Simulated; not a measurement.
**SiSnTe3: one candidate of a structure search**

The task: take a trial cell of SiSnTe3 to zero force and stress.

Method: DFT PBE, scalar-relativistic, plane waves, PAW.

### Step 1. The structure to begin with

It takes space group Pm-3m (No. 221, cubic). The conventional cell has a = 5.367 Å, b = 5.367 Å, c = 5.367 Å, α = 90.00°, β = 90.00°, γ = 90.00°. Si (site symmetry m-3m) has 12 Te at 3.80 Å in its first shell of neighbours. Sn (site symmetry m-3m) has 6 Te at 2.68 Å in its first shell of neighbours. Te (site symmetry 4/mmm) is surrounded by 2 Sn at 2.68 Å.

As a file:

```cif
data_structure
_symmetry_space_group_name_H-M 'P 1'
_symmetry_Int_Tables_number 1
_cell_length_a 5.3672
_cell_length_b 5.3672
_cell_length_c 5.3672
_cell_angle_alpha 90.000
_cell_angle_beta 90.000
_cell_angle_gamma 90.000
_cell_volume 154.61
loop_
_atom_site_label
_atom_site_type_symbol
_atom_site_fract_x
_atom_site_fract_y
_atom_site_fract_z
_atom_site_occupancy
Si1 Si 0.00000 0.00000 0.00000 1
Sn1 Sn 0.50000 0.50000 0.50000 1
Te1 Te 0.00000 0.50000 0.50000 1
Te2 Te 0.50000 0.00000 0.50000 1
Te3 Te 0.50000 0.50000 0.00000 1
```

The cell is invented: species swapped into a database cell of Yb3SnO (Pm-3m, No. 221), with Te on the Yb sites, Si on the Sn sites and Sn on the O sites. Its size is a rough estimate.

### Step 2. The guess as it stands, on a coarse mesh

input.yaml reads:

```yaml
crystal:
  lattice:
    - [5.36719903, 0.0, 0.0]
    - [0.0, 5.36719903, 0.0]
    - [0.0, 0.0, 5.36719903]
  atoms:
    - { symbol: Si, position: [0.0, 0.0, 0.0] }
    - { symbol: Sn, position: [0.5, 0.5, 0.5] }
    - { symbol: Te, position: [0.0, 0.5, 0.5] }
    - { symbol: Te, position: [0.5, 0.0, 0.5] }
    - { symbol: Te, position: [0.5, 0.5, 0.0] }
basis:
  ecutwfc: 420
kpoints:
  mp_grid: { grid: [4, 4, 4] }
hamiltonian:
  xc: pbe
scf:
  occupations: { method: gaussian, width: 0.1 }
  lower_state_search: "off"
output:
  forces: true
  stress: true
  eigenvalues: true
```

Launch:

```
> dft run input.yaml --threads 1 --pin off --max-ram 2560MiB --backend cpu --events-out ev --progress --plain --runs-dir out
```

The program printed, cut to the lines that bear on the results:

```text
[...]
SCF converged after 7 iterations
Free energy (F): -27595.006600 eV
[...]
E sigma→0 (E₀):  -27594.994317 eV
Entropy (-TS):   -0.024566 eV (-4.913 meV/atom)
Fermi energy:    7.952543 eV
[...]
--- Forces (eV/Å), atoms counted from 1 ---
  atom   1  Si    -0.00000000    -0.00000000    -0.00000000
  atom   2  Sn     0.00000000    -0.00000000     0.00000000
  atom   3  Te     0.00000000    -0.00000000     0.00000000
  atom   4  Te     0.00000000    -0.00000000    -0.00000000
  atom   5  Te     0.00000000    -0.00000000     0.00000000
[...]
--- Stress (GPa, compression-positive) ---
        8.281269       0.000000      -0.000000
       -0.000000       8.281269       0.000000
        0.000000       0.000000       8.281269
  P = ⅓ Tr σ = 8.2813 GPa (82.813 kbar)
--- Band table (eV; the first three rows and the last of 10) ---
[...]
```

Wall time 7.5 s (1 thread of Intel Xeon at 2.50GHz (Skylake/Cascade Lake), shared host); peak memory 0.43 GiB.

From the probe: pressure 8.3 GPa, largest force 0.00 eV/Å, gap on this mesh none (metal). A cheap, loose relaxation comes first.

### Step 3. Coarse relaxation

input.yaml: that of step 2 with these lines changed.

```diff
@@ -24 +24,6 @@
   eigenvalues: true
+relax:
+  adjacent_minimum: "off"
+  f_tol: 0.04
+  max_steps: 70
+  cell: { stress_tol: 0.4 }
```

Launch:

```
> dft run input.yaml --threads 1 --pin off --max-ram 2560MiB --backend cpu --events-out ev --progress --plain --runs-dir out
```

The program printed:

```text
Warning: RAYON_NUM_THREADS=1 ignored (pool sized by the plan → 1); use --threads N
Engine: dft, x86_64-unknown-linux-gnu
Pseudopotentials: kind: paw
Pseudopotential: Si, paw, valence charge 4, recommended cutoff 420 eV (normal), Si.paw
Pseudopotential: Sn, paw, valence charge 14, recommended cutoff 420 eV (normal), Sn.paw
Pseudopotential: Te, paw, valence charge 16, recommended cutoff 420 eV (normal), Te.paw
Functional definition: PBE
  parameter kappa = 0.804
  parameter beta = 0.06672455060314922
  exchange = pbe_x(kappa = kappa, mu = beta*pi^2/3)
  correlation = pbe_c(beta = beta)
Crystal: 5 atoms, lattice volume = 154.612 Å³
Basis set: ecut = 420 eV, 2969 PW (Γ), exchange–correlation on 72×72×72 points (8 copies of the dense FFT grid, shifted against one another)
Bands: 40, of which v1, the nominal top of the filled ones, is band 33 counted from 1 (32 counted from 0)
Symmetry: 48 space group operations
Space group: Pm-3m (ITA 221), of the structure as read, at distance tolerance 5.4e-5 Å
k-points: 10 of 64
Non-local potential: Si, projectors of the file, l = 0: 2, l = 1: 2, l = 2: 2
Non-local potential: Sn, projectors of the file, l = 0: 2, l = 1: 2, l = 2: 2, l = 3: 2
Non-local potential: Te, projectors of the file, l = 0: 2, l = 1: 2, l = 2: 2, l = 3: 2
PAW form: soft (Blöchl's): semilocal exchange-correlation on the pseudo side does not see the compensation charge
PAW one-centre angular grid: Si, 110 points (default); XC on 64 Gauss nodes
PAW one-centre angular grid: Sn, 590 points (default); XC on 64 Gauss nodes
PAW one-centre angular grid: Te, 590 points (default); XC on 64 Gauss nodes
Initial density: superposition of atomic densities (neutral atoms: chi_scale 0, normalization atom), corrected by the library's trained network
Initial wavefunctions: pseudopotential atomic-orbital guess
Functional: x = pbe(κ = 0.804, μ = 0.2195149727645171), c = pbe(β = 0.06672455060314922)
SCF iter   1: F=—  HF=-27595.007675 eV  |F-HF|=—  |Δ(HF+E_count)|=         —  Δρ=2.13e-3  dr2=2.16e-2  ethr=1.77e-3  ⟨swp⟩=8.9  Hψ=1880  notcnv=0
preconditioner: auto → Resta (q_TF=auto, 2.367 Å⁻¹)  ε∞=4.8  [insulator: Δε(μ)=0.170 eV  Ē_g=7.769 eV  σ=0.100 eV  W_gap=0.51  n_scr=32 (ndim 8)  ℏωp=15.2 eV  f_vac=0.006  D(μ)=4.86/eV (n_scr^D=32)  ε∞_Penn≈4.8]
SCF iter   2: F=—  HF=-27595.006313 eV  |F-HF|=—  |Δ(HF+E_count)|=   1.36e-3  Δρ=1.25e-3  dr2=5.54e-3  ethr=3.27e-5  ⟨swp⟩=1.9  Hψ=579  notcnv=0
SCF iter   3: F=—  HF=-27595.006620 eV  |F-HF|=—  |Δ(HF+E_count)|=   3.07e-4  Δρ=2.79e-4  dr2=1.12e-4  ethr=8.40e-6  ⟨swp⟩=2.0  Hψ=493  notcnv=0
SCF iter   4: F=—  HF=-27595.006624 eV  |F-HF|=—  |Δ(HF+E_count)|=   4.21e-6  Δρ=1.29e-4  dr2=4.54e-5  ethr=1.69e-7  ⟨swp⟩=2.1  Hψ=704  notcnv=0
SCF iter   5: F=—  HF=-27595.006598 eV  |F-HF|=—  |Δ(HF+E_count)|=   2.59e-5  Δρ=4.62e-5  dr2=4.10e-6  ethr=6.88e-8  ⟨swp⟩=3.0  Hψ=718  notcnv=0
SCF iter   6: F=—  HF=-27595.006599 eV  |F-HF|=—  |Δ(HF+E_count)|=   1.62e-6  Δρ=9.12e-6  dr2=1.89e-7  ethr=6.21e-9  ⟨swp⟩=2.0  Hψ=714  notcnv=0
SCF iter   7: F=-27595.006600 eV  HF=-27595.006600 eV  |F-HF|=1.30e-9  |Δ(HF+E_count)|=   1.14e-7  Δρ=3.62e-6  dr2=2.03e-8  ethr=1.52e-10  ⟨swp⟩=10.9  Hψ=1788  notcnv=0
SCF 1 converged in 7 iterations: F = -27595.006600 eV  dr2 = 2.03e-8
relax step   1: F+E_penalty+E_count = -27595.00659952 eV  Δ(F+E_penalty+E_count) = +0.000e0 eV  max|allowed force component| = 2.936e-29 eV/Å  Δτ_max = 0.0000 Å  P = +8.281 GPa  Ω = 154.612 Å³  (7 SCF iters, dr2 threshold 1.00e-7 eV, accepted)
Crystal: 5 atoms, lattice volume = 178.344 Å³
Basis set: ecut = 420 eV, 3431 PW (Γ), exchange–correlation on 72×72×72 points (8 copies of the dense FFT grid, shifted against one another)
Initial density: handed on by an earlier stage of this run
Initial wavefunctions: those handed on with the density
iter 1 solved again at ethr=6.85e-5 eV; its pass at ethr=3.10e-3 eV (dr2=4.52e-2 eV) is discarded
SCF iter   1: F=—  HF=-27595.617572 eV  |F-HF|=—  |Δ(HF+E_count)|=         —  Δρ=3.55e-3  dr2=4.63e-2  ethr=6.85e-5  ⟨swp⟩=1.1  Hψ=2394  notcnv=0
preconditioner: auto → LDOS  [insulator: Δε(μ)=0.111 eV  Ē_g=7.181 eV  σ=0.100 eV  W_gap=0.56  n_scr=32 (ndim 8)  ℏωp=14.2 eV  f_vac=0.011  D(μ)=4.81/eV (n_scr^D=26)  ε∞_Penn≈4.9  β→1.0]
SCF iter   2: F=—  HF=-27595.613638 eV  |F-HF|=—  |Δ(HF+E_count)|=   3.93e-3  Δρ=1.64e-3  dr2=1.97e-2  ethr=6.85e-5  ⟨swp⟩=2.0  Hψ=489  notcnv=0
SCF iter   3: F=—  HF=-27595.611568 eV  |F-HF|=—  |Δ(HF+E_count)|=   2.07e-3  Δρ=4.45e-4  dr2=1.45e-3  ethr=2.99e-5  ⟨swp⟩=1.8  Hψ=424  notcnv=0
SCF iter   4: F=—  HF=-27595.611453 eV  |F-HF|=—  |Δ(HF+E_count)|=   1.15e-4  Δρ=7.95e-5  dr2=1.62e-5  ethr=2.20e-6  ⟨swp⟩=1.0  Hψ=472  notcnv=0
SCF iter   5: F=—  HF=-27595.611427 eV  |F-HF|=—  |Δ(HF+E_count)|=   2.64e-5  Δρ=2.51e-5  dr2=1.85e-6  ethr=2.45e-8  ⟨swp⟩=2.0  Hψ=564  notcnv=0
SCF iter   6: F=-27595.611427 eV  HF=-27595.611427 eV  |F-HF|=7.75e-8  |Δ(HF+E_count)|=   2.88e-7  Δρ=8.62e-6  dr2=1.48e-7  ethr=7.58e-10  ⟨swp⟩=9.3  Hψ=1837  notcnv=0
SCF 2 converged in 6 iterations: F = -27595.611427 eV  dr2 = 1.48e-7
relax step   2: F+E_penalty+E_count = -27595.61142703 eV  Δ(F+E_penalty+E_count) = -6.048e-1 eV  max|allowed force component| = 1.211e-29 eV/Å  Δτ_max = 0.0000 Å  P = +0.875 GPa  Ω = 178.344 Å³  energy of the carried Pulay correction = -4.949e-3 eV  (6 SCF iters, dr2 threshold 5.00e-7 eV, accepted)
Crystal: 5 atoms, lattice volume = 181.633 Å³
Basis set: ecut = 420 eV, 3575 PW (Γ), exchange–correlation on 72×72×72 points (8 copies of the dense FFT grid, shifted against one another)
iter 1 solved again at ethr=5.65e-7 eV; its pass at ethr=3.10e-3 eV (dr2=3.73e-4 eV) is discarded
SCF iter   1: F=—  HF=-27595.621991 eV  |F-HF|=—  |Δ(HF+E_count)|=         —  Δρ=3.58e-4  dr2=3.42e-4  ethr=5.65e-7  ⟨swp⟩=2.6  Hψ=2225  notcnv=0
preconditioner: auto → LDOS  [metal: Δε(μ)=0.046 eV  Ē_g=7.092 eV  σ=0.100 eV  W_gap=0.25  n_scr=32 (ndim 8)  ℏωp=14.0 eV  f_vac=0.011  D(μ)=5.10/eV (n_scr^D=32)  β→1.0]
SCF iter   2: F=—  HF=-27595.621915 eV  |F-HF|=—  |Δ(HF+E_count)|=   7.65e-5  Δρ=9.81e-5  dr2=3.15e-5  ethr=5.19e-7  ⟨swp⟩=2.0  Hψ=580  notcnv=0
SCF iter   3: F=—  HF=-27595.621910 eV  |F-HF|=—  |Δ(HF+E_count)|=   5.25e-6  Δρ=4.39e-5  dr2=4.62e-6  ethr=4.78e-8  ⟨swp⟩=2.0  Hψ=578  notcnv=0
SCF iter   4: F=-27595.621907 eV  HF=-27595.621907 eV  |F-HF|=1.72e-8  |Δ(HF+E_count)|=   2.10e-6  Δρ=7.66e-6  dr2=1.91e-7  ethr=7.58e-10  ⟨swp⟩=6.3  Hψ=1997  notcnv=0
SCF 3 converged in 4 iterations: F = -27595.621907 eV  dr2 = 1.91e-7
relax step   3: F+E_penalty+E_count = -27595.62190744 eV  Δ(F+E_penalty+E_count) = -1.048e-2 eV  max|allowed force component| = 8.322e-30 eV/Å  Δτ_max = 0.0000 Å  P = +0.219 GPa  Ω = 181.633 Å³  energy of the carried Pulay correction = -5.580e-3 eV  (4 SCF iters, dr2 threshold 5.00e-7 eV, accepted)
Basis set: ecut = 420 eV, 3575 PW (Γ), exchange–correlation on 80×80×80 points (8 copies of the dense FFT grid, shifted against one another)
Initial wavefunctions: pseudopotential atomic-orbital guess (no wavefunctions were taken with the density)
iter 1 solved again at ethr=6.31e-7 eV; its pass at ethr=3.10e-3 eV (dr2=4.17e-4 eV) is discarded
SCF iter   1: F=—  HF=-27595.623263 eV  |F-HF|=—  |Δ(HF+E_count)|=         —  Δρ=3.71e-4  dr2=8.73e-6  ethr=6.31e-7  ⟨swp⟩=3.0  Hψ=2746  notcnv=0
preconditioner: auto → LDOS  [metal: Δε(μ)=0.041 eV  Ē_g=7.090 eV  σ=0.100 eV  W_gap=0.22  n_scr=32 (ndim 8)  ℏωp=14.0 eV  f_vac=0.011  D(μ)=5.12/eV (n_scr^D=32)  β→1.0]
SCF iter   2: F=—  HF=-27595.626867 eV  |F-HF|=—  |Δ(HF+E_count)|=   3.60e-3  Δρ=3.55e-5  dr2=1.32e-6  ethr=1.32e-8  ⟨swp⟩=2.0  Hψ=731  notcnv=0
SCF iter   3: F=—  HF=-27595.626859 eV  |F-HF|=—  |Δ(HF+E_count)|=   7.63e-6  Δρ=1.12e-5  dr2=3.06e-7  ethr=2.00e-9  ⟨swp⟩=2.0  Hψ=729  notcnv=0
SCF iter   4: F=—  HF=-27595.626860 eV  |F-HF|=—  |Δ(HF+E_count)|=   1.05e-6  Δρ=2.83e-6  dr2=4.07e-8  ethr=4.63e-10  ⟨swp⟩=2.0  Hψ=579  notcnv=0
SCF iter   5: F=-27595.626860 eV  HF=-27595.626860 eV  |F-HF|=1.07e-9  |Δ(HF+E_count)|=   4.11e-8  Δρ=9.89e-7  dr2=2.72e-9  ethr=4.85e-12  ⟨swp⟩=5.7  Hψ=1870  notcnv=0
SCF 4 converged in 5 iterations: F = -27595.626860 eV  dr2 = 2.72e-9
relax step   4: F+E_penalty+E_count = -27595.62686034 eV  Δ(F+E_penalty+E_count) = -4.953e-3 eV  max|allowed force component| = 1.562e-29 eV/Å  Δτ_max = 0.0000 Å  P = +0.215 GPa  Ω = 181.633 Å³  stress off target by 2.15e-1 GPa  SCF on the basis re-selected at this cell (its energy is not comparable with the rows above)  (5 SCF iters)
basis re-selected at this cell: Δ(F+E_penalty+E_count) = -4.953e-3 eV, ΔP = -0.004 GPa vs the last step (what re-selecting the basis moved, of the pressure what is left beyond the Pulay correction that the steps carried, after the strain that the cell walked since its last selection, with what the two solves' SCF thresholds leave and, on support functions, any second-order correction that the steps lacked; it is no measure of the basis error at this ecutwfc). The dense FFT grid was sized anew with the basis: this SCF ran on 40×40×40 points, the steps before it on 36×36×36, so part of this shift can come from that change (see relax.cell in the input reference). This SCF's stress stands 2.15e-1 GPa from its target on what of the cell is left free (relax.cell.stress_tol is 4.00e-1 GPa) and its largest allowed force component is 1.56e-29 eV/Å (relax.f_tol is 4.00e-2 eV/Å): within both
SCF converged after 5 iterations
Free energy (F): -27595.626860 eV
Harris-Foulkes:  -27595.626860 eV  (|F-HF|=1.07e-9)
Internal energy: -27595.601286 eV  (E = F + TS)
E sigma→0 (E₀):  -27595.614073 eV
Entropy (-TS):   -0.025574 eV (-5.115 meV/atom)
Fermi energy:    5.982630 eV
--- Per-component energies (eV) ---
  E_band       = -1031.994705
  E_kinetic    = 758.352191
  E_local      = -6575.400585  (includes V_loc(G=0)·N_el)
  E_nonlocal   = -936.647107
  E_hartree    = 3833.295233
  E_xc         = -804.463297
  E_vxc        = -446.773790  (∫ρ·V_xc dr)
  E_paw        = -18635.745674  (= ΣΔE_a)
  E_vpaw       = -1498.118945  (= ΣTr[D̂ρ^β])
  E_aug_tail   = -0.000537  (compensation charges beyond the density's cutoff)
  E_ewald      = -5234.991511
  E_smearing   = -0.025574  (= −TS)
  E_closure    = 0.000000  (closes the sum)
  Σ components = -27595.626860   (vs F -27595.626860, Δ=0.00e0)
--- Forces (eV/Å), atoms counted from 1 ---
  atom   1  Si     0.00000000     0.00000000    -0.00000000
  atom   2  Sn     0.00000000    -0.00000000     0.00000000
  atom   3  Te     0.00000000    -0.00000000     0.00000000
  atom   4  Te    -0.00000000     0.00000000     0.00000000
  atom   5  Te    -0.00000000    -0.00000000    -0.00000000
  max |Σ_I F_I| component: 3.37e-29 eV/Å
--- Stress (GPa, compression-positive) ---
        0.214886       0.000000       0.000000
        0.000000       0.214886      -0.000000
        0.000000      -0.000000       0.214886
  P = ⅓ Tr σ = 0.2149 GPa (2.149 kbar)
--- Band table (eV; the first three rows and the last of 10) ---
  k-point 0: bands = ["-30.4370", "-30.4338", "-30.4338", "-30.3871", "-30.3871", "-30.3871", "-30.3808", "-30.3808", "-30.3808", "-30.2798", "-30.2798", "-30.2783", "-30.2783", "-30.2783", "-30.2771", "-15.7175", "-15.7175", "-15.6416", "-15.6416", "-15.6416", "-6.1883", "-3.8531", "-3.8531", "-0.8065", "1.3236", "1.3236", "1.3236", "1.7202", "4.9359", "4.9359", "4.9359", "5.4089", "5.4089", "5.4089", "7.5063", "7.5063", "7.5063", "10.3512", "10.3512", "10.3512"]
  k-point 1: bands = ["-30.4364", "-30.4338", "-30.4337", "-30.3871", "-30.3861", "-30.3861", "-30.3817", "-30.3817", "-30.3808", "-30.2798", "-30.2795", "-30.2783", "-30.2783", "-30.2783", "-30.2774", "-15.7177", "-15.7175", "-15.6422", "-15.6422", "-15.6416", "-6.0063", "-4.2179", "-3.8447", "-0.8722", "0.4927", "1.4446", "1.4446", "3.2369", "4.6709", "4.6709", "5.1752", "5.3626", "5.3626", "5.5985", "6.7578", "7.2131", "7.2131", "10.5741", "11.1090", "11.3826"]
  k-point 2: bands = ["-30.4359", "-30.4338", "-30.4336", "-30.3871", "-30.3839", "-30.3839", "-30.3839", "-30.3839", "-30.3808", "-30.2798", "-30.2789", "-30.2783", "-30.2783", "-30.2783", "-30.2780", "-15.7179", "-15.7175", "-15.6428", "-15.6428", "-15.6416", "-5.7231", "-4.6802", "-3.8362", "-0.8201", "0.0618", "1.5867", "1.5867", "4.3055", "4.3055", "4.5410", "4.9736", "5.4958", "5.4958", "5.7994", "6.8959", "6.8959", "7.2025", "8.6577", "10.9617", "12.0269"]
  k-point 9: bands = ["-30.4336", "-30.4336", "-30.4336", "-30.3843", "-30.3843", "-30.3843", "-30.3834", "-30.3834", "-30.3834", "-30.2792", "-30.2788", "-30.2788", "-30.2788", "-30.2779", "-30.2779", "-15.7180", "-15.7180", "-15.6440", "-15.6440", "-15.6440", "-4.5903", "-4.5903", "-4.5903", "-3.0142", "-0.7989", "2.8673", "2.8673", "2.8673", "5.4227", "5.4227", "6.6681", "6.6681", "6.6681", "7.3802", "7.3802", "7.3802", "7.6641", "7.6641", "7.6641", "9.3536"]
--- Relaxed structure (3 steps of the walk, 3 accepted, 1 SCFs on fresh bases) ---
  F+E_penalty+E_count = -27595.62686034 eV   max|allowed force component| = 1.562e-29 eV/Å   (the final SCF, on the basis selected at the relaxed cell)
  cell:  # Å, volume = 181.6331 Å³
    - [5.663240825943161, 7.623472696532809e-34, 1.5407439555097887e-33]
    - [7.623472696532809e-34, 5.663240825943163, 1.2839532962581572e-34]
    - [2.0543252740130515e-33, 0.0, 5.663240825943163]
  atoms:
    - { symbol: Si, position: [-5.333908057534032e-35, 7.550451489998606e-36, -1.5698958543597053e-36] }
    - { symbol: Sn, position: [0.5, 0.5000000000000001, 0.5000000000000001] }
    - { symbol: Te, position: [4.048088595877936e-35, 0.5000000000000001, 0.5000000000000001] }
    - { symbol: Te, position: [0.5, -8.522291780779704e-36, 0.5000000000000001] }
    - { symbol: Te, position: [0.5, 0.5000000000000001, -8.223263998941443e-37] }
```

Wall time 38 s (1 thread of Intel Xeon at 2.50GHz (Skylake/Cascade Lake), shared host); peak memory 0.47 GiB.

Step by step:

```
step  energy from step 1 (eV/cell)  largest force component (eV/Å)  pressure (GPa)  volume (Å³)
   1                        0.0000                          0.0000            8.28       154.61
   2                       -0.6048                          0.0000            0.87       178.34
   3                       -0.6153                          0.0000            0.22       181.63
   4                       -0.6203                          0.0000            0.21       181.63
```

Step 1 is the start. Step 4 repeats the geometry before it on a plane-wave basis chosen anew for that cell, so its energy need not be comparable with the rows above.

|  | before | after | change |
| --- | --- | --- | --- |
| a (Å) | 5.367 | 5.663 | +5.5 % |
| b (Å) | 5.367 | 5.663 | +5.5 % |
| c (Å) | 5.367 | 5.663 | +5.5 % |
| volume (Å³/atom) | 30.92 | 36.33 | +17.5 % |
| shortest distance (Å) | 2.684 | 2.832 | +5.5 % |
| space group (0.01 Å) | Pm-3m | Pm-3m | same |

The run keeps the 48 symmetry operations of the start, so it could not have lowered the symmetry.

(Part 1 of 2 ends here.)
